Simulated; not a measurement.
# CHF3Se: comparison of dispersion corrections in Python

Wanted for CHF3Se: a comparison of dispersion corrections.

Program: an electronic-structure code, driven from Python. The levels of theory stand in the script. These are calculated values, not measurements.

## 1. Starting point

Bond lengths: F1–C2 1.427 Å, C2–F3 1.402 Å, C2–F4 1.450 Å, C2–Se5 1.934 Å, Se5–H6 1.526 Å. Angles: F1–C2–F3 109.9°, F1–C2–F4 106.2°, F1–C2–Se5 111.8°, F3–C2–F4 111.1°, F3–C2–Se5 108.4°, F4–C2–Se5 109.6°, C2–Se5–H6 92.4°.

The script holds or builds the structure itself.

## 2. The script

chf3se_disp.py

```python
"""Dispersion corrections for CHF3Se."""

import logging
import sys

import dft as az

logging.basicConfig(stream=sys.stdout, format="%(levelname)s:%(name)s:%(message)s")
logger = logging.getLogger("dft_job")
logger.setLevel(logging.INFO)

SETTINGS = {
    "basis": "def2-SVP",
}

molecule = (
    az.Crystal.molecule()
    .atom("F", (0.6857, -1.0569, 1.3421))
    .atom("C", (0.2404, -0.4027, 0.155))
    .atom("F", (-0.5722, -1.2693, -0.5904))
    .atom("F", (1.4361, -0.0453, -0.5833))
    .atom("Se", (-0.7758, 1.1936, 0.5544))
    .atom("H", (-0.9721, 1.5166, -0.924))
)

base = molecule.calculation().basis(gaussian=SETTINGS["basis"])
for name in ["r2scan", "pbe"]:
    for correction in ("d3bj", "d4"):
        r = base.functional(name, dispersion=correction).run().report
        logger.info(f"{name:8s} {correction:5s} total {r['free_energy_ev']:.5f} eV, of which dispersion {1000 * r['dispersion']['energy']['ev']:.2f} meV")
```

## 3. Running it

The run is started by

```
> python chf3se_disp.py
```

Log:

```text
DeckWarning: the engine holds no damping parameters fitted to this dispersion correction and functional, so the run takes those fitted to r2scan beside the three-body term, which d3bj leaves out (hamiltonian.dispersion, under Limitations)
INFO:dft_job:r2scan   d3bj  total -74533.56862 eV, of which dispersion -25.69 meV
INFO:dft_job:r2scan   d4    total -74533.56937 eV, of which dispersion -26.44 meV
INFO:dft_job:pbe      d3bj  total -74519.33129 eV, of which dispersion -100.29 meV
INFO:dft_job:pbe      d4    total -74519.34791 eV, of which dispersion -116.91 meV
```

(Warnings from the package without file and line.)

Run time: 15 s. Hardware: 1 thread of Arm Neoverse V1, shared host; peak memory 0.2 GiB.

## 4. Run by run

From the records of these 4 runs:

| run | functional | dispersion | energy (eV) | SCF cycles | CPU time (s) |
| --- | --- | --- | --- | --- | --- |
| 1 | r2scan | d3bj | -74533.5686 | 18 | 5.6 |
| 2 | r2scan | d4 | -74533.5694 | 18 | 5.5 |
| 3 | pbe | d3bj | -74519.3313 | 17 | 1.9 |
| 4 | pbe | d4 | -74519.3479 | 17 | 1.9 |

Totals under unlike functionals or potentials can't be compared directly.

## 5. What came out

```
         quantity                  value
dispersion energy  -116.91 to -25.69 meV
    runs compared                      4
```

What this shows: The dispersion term depends on the functional it is damped for, so it isn't a property of the molecule alone. All 4 runs converged, in 17 to 18 cycles. What to keep in mind:
- The geometry is a force-field or estimated start, not a minimum of this method, and the basis set is short of its limit. D4 holds the three-body term, and d3bj doesn't.
- A dispersion term here runs with damping parameters fitted for another variant or functional.
